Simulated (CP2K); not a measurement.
# AM1 run of CH5AlO3 (SMILES O[C](O)(O)[AlH2])

What is the energy change on altering one bond length of CH5AlO3 at AM1? 

The calculation is run with CP2K 2026.2.

2 further runs of the same task are left out: 1 that didn't finish, 1 set aside as unsound or not needed.

## 1. The structure to begin with

The species is CH5AlO3 (10 atoms), meant as a singlet with charge 0. SMILES: `O[C](O)(O)[AlH2]`. Geometry: a rough force-field guess. This is one conformer, not always the lowest.

Bond lengths: O1–C2 1.352 Å, C2–O3 1.386 Å, C2–O4 1.366 Å, C2–Al5 2.007 Å, O1–H6 1.053 Å, O3–H7 1.042 Å, O4–H8 1.002 Å, Al5–H9 1.644 Å, Al5–H10 1.577 Å. Some angles: O1–C2–O3 106.0°, O1–C2–O4 113.5°, O1–C2–Al5 110.4°, O3–C2–O4 108.9°, O3–C2–Al5 109.7°, O4–C2–Al5 108.3°, C2–O1–H6 107.6°, C2–O3–H7 107.4°, C2–O4–H8 105.8°, C2–Al5–H9 117.7°.

## 2. Energy and forces at AM1

Input file molecule.xyz:

```xyz
10

O     -0.980800    -0.138100    -1.171000
C     -0.084600    -0.391800    -0.191500
O      0.912600    -1.157000    -0.775200
O     -0.611800    -1.081200     0.863000
Al     0.695100     1.321200     0.504200
H     -1.801100     0.354800    -0.732500
H      1.559500    -1.457900    -0.015600
H     -1.015700    -1.911000     0.471600
H     -0.250900     2.254400     1.471900
H      1.660700     2.155300    -0.421900
```

Input file calc.py:

```python
import numpy as np
from ase.io import read
from ase.calculators.cp2k import CP2K

atoms = read("molecule.xyz")
atoms.set_cell([11.5, 12.2, 10.6])
atoms.center()
inp = """
&FORCE_EVAL
    METHOD QUICKSTEP
    &DFT
        &QS
            METHOD AM1
            EPS_DEFAULT 1.0E-10
            &SE
                &COULOMB
                    CUTOFF [angstrom] 50
                    RC_RANGE [angstrom] 0
                &END COULOMB
                &EXCHANGE
                    CUTOFF [angstrom] 50
                    RC_RANGE [angstrom] 0
                &END EXCHANGE
            &END SE
        &END QS
        &POISSON
            PERIODIC NONE
            POISSON_SOLVER ANALYTIC
        &END POISSON
        &SCF
            SCF_GUESS ATOMIC
            EPS_SCF 1.0E-07
            MAX_SCF 30
            &OT
                MINIMIZER DIIS
                PRECONDITIONER FULL_ALL
            &END OT
            &OUTER_SCF
                EPS_SCF 1.0E-07
                MAX_SCF 5
            &END OUTER_SCF
        &END SCF
        &PRINT
            &MOMENTS
                PERIODIC F
                REFERENCE COM
                MAX_MOMENT 1
            &END MOMENTS
            &MO_CUBES
                NLUMO 3
                NHOMO -1
                WRITE_CUBE F
            &END MO_CUBES
            &HIRSHFELD OFF
            &END HIRSHFELD
        &END PRINT
    &END DFT
    &SUBSYS
    &END SUBSYS
&END FORCE_EVAL
"""
cp2k = CP2K(command="cp2k.psmp -s", label="qs", inp=inp, basis_set=None, basis_set_file=None, potential_file=None, pseudo_potential=None, xc=None, cutoff=None, max_scf=None, charge=None, uks=False,
            force_eval_method=None, print_level="LOW", poisson_solver=None, stress_tensor=False)
atoms.calc = cp2k
e = atoms.get_potential_energy()
f = atoms.get_forces()
print(f"energy = {e:.6f} eV")
print("forces (eV/angstrom):")
for s, v in zip(atoms.get_chemical_symbols(), f):
    print(f"{s:2s} {v[0]:10.5f} {v[1]:10.5f} {v[2]:10.5f}")
```

Run with:

```sh
OMP_NUM_THREADS=1 python calc.py
```

Log:

```text
energy = -1207.343479 eV
forces (eV/angstrom):
O    -3.94615    1.31023   -0.96990
C     3.38234    3.04674    2.66201
O     2.01291   -1.81392    0.74089
O    -1.42858   -2.12077   -0.03024
Al   -1.48189    2.19042   -0.43822
H     2.27076   -1.40715   -1.02861
H    -1.83005    0.83802   -1.82642
H     0.29893    0.74106    0.89813
H     1.48850   -1.56783   -1.18113
H    -0.76675   -1.21680    1.17350
```

qs.out:

```text
CP2K| version string:                                       CP2K version 2026.2
 CP2K| Input file name                                                    qs.inp

 GLOBAL| Basis set file name                                           BASIS_SET
 GLOBAL| Potential file name                                           POTENTIAL
 GLOBAL| Coordinate file name                                      __STD_INPUT__
 GLOBAL| Method name                                                        CP2K
 GLOBAL| Project name                                                         qs
 GLOBAL| Run type                                                   ENERGY_FORCE
 GLOBAL| FFT library                                                       FFTW3
 GLOBAL| Diagonalization library                                       ScaLAPACK
 GLOBAL| Global print level                                                  LOW
 GLOBAL| Total number of message passing processes                             1
 GLOBAL| Number of threads for this process                                    1
 GLOBAL| CPU model name                          AMD EPYC 9R45 96-Core Processor

 GENERATE|  Preliminary Number of Bonds generated:                             0
 GENERATE|  Achieved consistency in connectivity generation.

 *** WARNING in qs_kind_types.F:2264 :: Information provided in the input ***
[... 5 lines left out ...]
 *** WARNING in qs_kind_types.F:2264 :: Information provided in the input ***
[... 71 lines left out ...]
  Step     Update method      Time    Convergence         Total energy    Change
[... 17 lines left out ...]
  Heat of formation [kcal/mol]:                                -4.69366070277253
[... 14 lines left out ...]
  Step     Update method      Time    Convergence         Total energy    Change
[... 14 lines left out ...]
  Total energy [eV]:                                        -1207.34347940456769
[... 4 lines left out ...]
  outer SCF iter =    2 RMS gradient =   0.48E-07 energy =        -44.3690583974
[... 2 lines left out ...]
 SE_DIPOLE| Dipole type                                             non-periodic
[... 1 line left out ...]
 SE_DIPOLE| Moment [Debye]         -0.31529028      -0.39222235      -2.06492482
[... 2 lines left out ...]
 *** WARNING in qs_scf_post_se.F:140 :: Printing of MO cube files not ***
[... 28 lines left out ...]
 -------------------------------------------------------------------------------
```

Wall time 1.6 s (1 thread of AMD EPYC 9R45 (Zen 5), shared host); peak memory 0.19 GiB.

## 3. The distorted shape, same level

Edit molecule.xyz of step 2 so:

```diff
@@ -2,3 +2,3 @@
 
-O     -0.980800    -0.138100    -1.171000
+O     -0.891190    -0.163467    -1.073061
 C     -0.084600    -0.391800    -0.191500
@@ -7,3 +7,3 @@
 Al     0.695100     1.321200     0.504200
-H     -1.801100     0.354800    -0.732500
+H     -1.711490     0.329433    -0.634561
 H      1.559500    -1.457900    -0.015600
```

Input file run.py:

```python
import numpy as np
from ase.io import read
from ase.calculators.cp2k import CP2K

atoms = read("molecule.xyz")
atoms.set_cell([11.4, 12.2, 10.5])
atoms.center()
inp = """
&FORCE_EVAL
  METHOD QS
  &DFT
    CHARGE 0
    MULTIPLICITY 1
    # Quickstep
    &QS
      METHOD AM1
      EPS_DEFAULT 1.0E-10
      &SE
        &COULOMB
          CUTOFF [angstrom] 50
          RC_RANGE [angstrom] 0
        &END COULOMB
        &EXCHANGE
          CUTOFF [angstrom] 50
          RC_RANGE [angstrom] 0
        &END EXCHANGE
      &END SE
    &END QS
    # no periodic images
    &POISSON
      PERIODIC NONE
      POISSON_SOLVER ANALYTIC
    &END POISSON
    # self-consistent field
    &SCF
      SCF_GUESS ATOMIC
      EPS_SCF 1.0E-07
      MAX_SCF 30
      &OT ON
        MINIMIZER DIIS
        PRECONDITIONER FULL_ALL
      &END OT
      &OUTER_SCF
        EPS_SCF 1.0E-07
        MAX_SCF 5
      &END OUTER_SCF
    &END SCF
    # extra output
    &PRINT
      &MOMENTS
        PERIODIC F
        REFERENCE COM
        MAX_MOMENT 1
      &END MOMENTS
      &MO_CUBES
        NLUMO 3
        NHOMO -1
        WRITE_CUBE F
      &END MO_CUBES
      &HIRSHFELD OFF
      &END HIRSHFELD
    &END PRINT
  &END DFT
  &SUBSYS
  &END SUBSYS
&END FORCE_EVAL
"""
cp2k = CP2K(command="cp2k.psmp -s", label="qs", inp=inp, basis_set=None, basis_set_file=None, potential_file=None, pseudo_potential=None, xc=None, cutoff=None, max_scf=None, charge=None, uks=False,
            force_eval_method=None, print_level="LOW", poisson_solver=None, stress_tensor=False)
atoms.calc = cp2k
e = atoms.get_potential_energy()
f = atoms.get_forces()
print(f"energy = {e:.6f} eV")
print("forces (eV/angstrom):")
for s, v in zip(atoms.get_chemical_symbols(), f):
    print(f"{s:2s} {v[0]:10.5f} {v[1]:10.5f} {v[2]:10.5f}")
```

Run with:

```sh
OMP_NUM_THREADS=1 python run.py
```

Log:

```text
energy = -1206.143016 eV
forces (eV/angstrom):
O   -13.04507    4.29922  -10.63621
C    11.53346    0.69937   10.93461
O     3.18965   -2.42559    0.92987
O    -1.35524   -2.64022    1.10122
Al   -1.15711    2.36401   -0.09817
H     1.66252   -1.11247   -1.26635
H    -1.80808    0.83946   -1.87058
H     0.29662    0.68388    0.95596
H     1.47130   -1.52686   -1.21316
H    -0.78805   -1.18080    1.16280
```

qs.out:

```text
CP2K| version string:                                       CP2K version 2026.2
 CP2K| Input file name                                                    qs.inp

 GLOBAL| Basis set file name                                           BASIS_SET
 GLOBAL| Potential file name                                           POTENTIAL
 GLOBAL| Coordinate file name                                      __STD_INPUT__
 GLOBAL| Method name                                                        CP2K
 GLOBAL| Project name                                                         qs
 GLOBAL| Run type                                                   ENERGY_FORCE
 GLOBAL| FFT library                                                       FFTW3
 GLOBAL| Diagonalization library                                       ScaLAPACK
 GLOBAL| Global print level                                                  LOW
 GLOBAL| Total number of message passing processes                             1
 GLOBAL| Number of threads for this process                                    1
 GLOBAL| CPU model name                          AMD EPYC 9R45 96-Core Processor

 GENERATE|  Preliminary Number of Bonds generated:                             0
 GENERATE|  Achieved consistency in connectivity generation.

 *** WARNING in qs_kind_types.F:2264 :: Information provided in the input ***
[... 5 lines left out ...]
 *** WARNING in qs_kind_types.F:2264 :: Information provided in the input ***
[... 71 lines left out ...]
  Step     Update method      Time    Convergence         Total energy    Change
[... 17 lines left out ...]
  Heat of formation [kcal/mol]:                                -0.65146189545627
[... 14 lines left out ...]
  Step     Update method      Time    Convergence         Total energy    Change
[... 14 lines left out ...]
  Total energy [eV]:                                        -1206.14301637609924
[... 4 lines left out ...]
  outer SCF iter =    2 RMS gradient =   0.64E-07 energy =        -44.3249421909
[... 2 lines left out ...]
 SE_DIPOLE| Dipole type                                             non-periodic
[... 1 line left out ...]
 SE_DIPOLE| Moment [Debye]          0.12207666      -0.39059405      -1.57193568
[... 2 lines left out ...]
 *** WARNING in qs_scf_post_se.F:140 :: Printing of MO cube files not ***
[... 28 lines left out ...]
 -------------------------------------------------------------------------------
```

Wall time 1.6 s (1 thread of AMD EPYC 9R45 (Zen 5), shared host); peak memory 0.19 GiB.

## 4. Outcome

At AM1:

| quantity | value |
| --- | --- |
| first shape: total energy | -44.36906 Eh |
| first shape: dipole moment | 2.13 D |
| first shape: heat of formation | -113.5 kcal/mol |
| distorted shape: total energy | -44.32494 Eh |
| distorted shape: dipole moment | 1.62 D |
| distorted shape: heat of formation | -85.9 kcal/mol |
| energy change with the O1–C2 bond shortened from 1.352 to 1.217 Å | 1.200 eV |

With the O1–C2 bond shortened from 1.352 to 1.217 Å the energy rises by 1.20 eV (28 kcal/mol). The first shape isn't relaxed at this level, so the change isn't measured from a minimum.
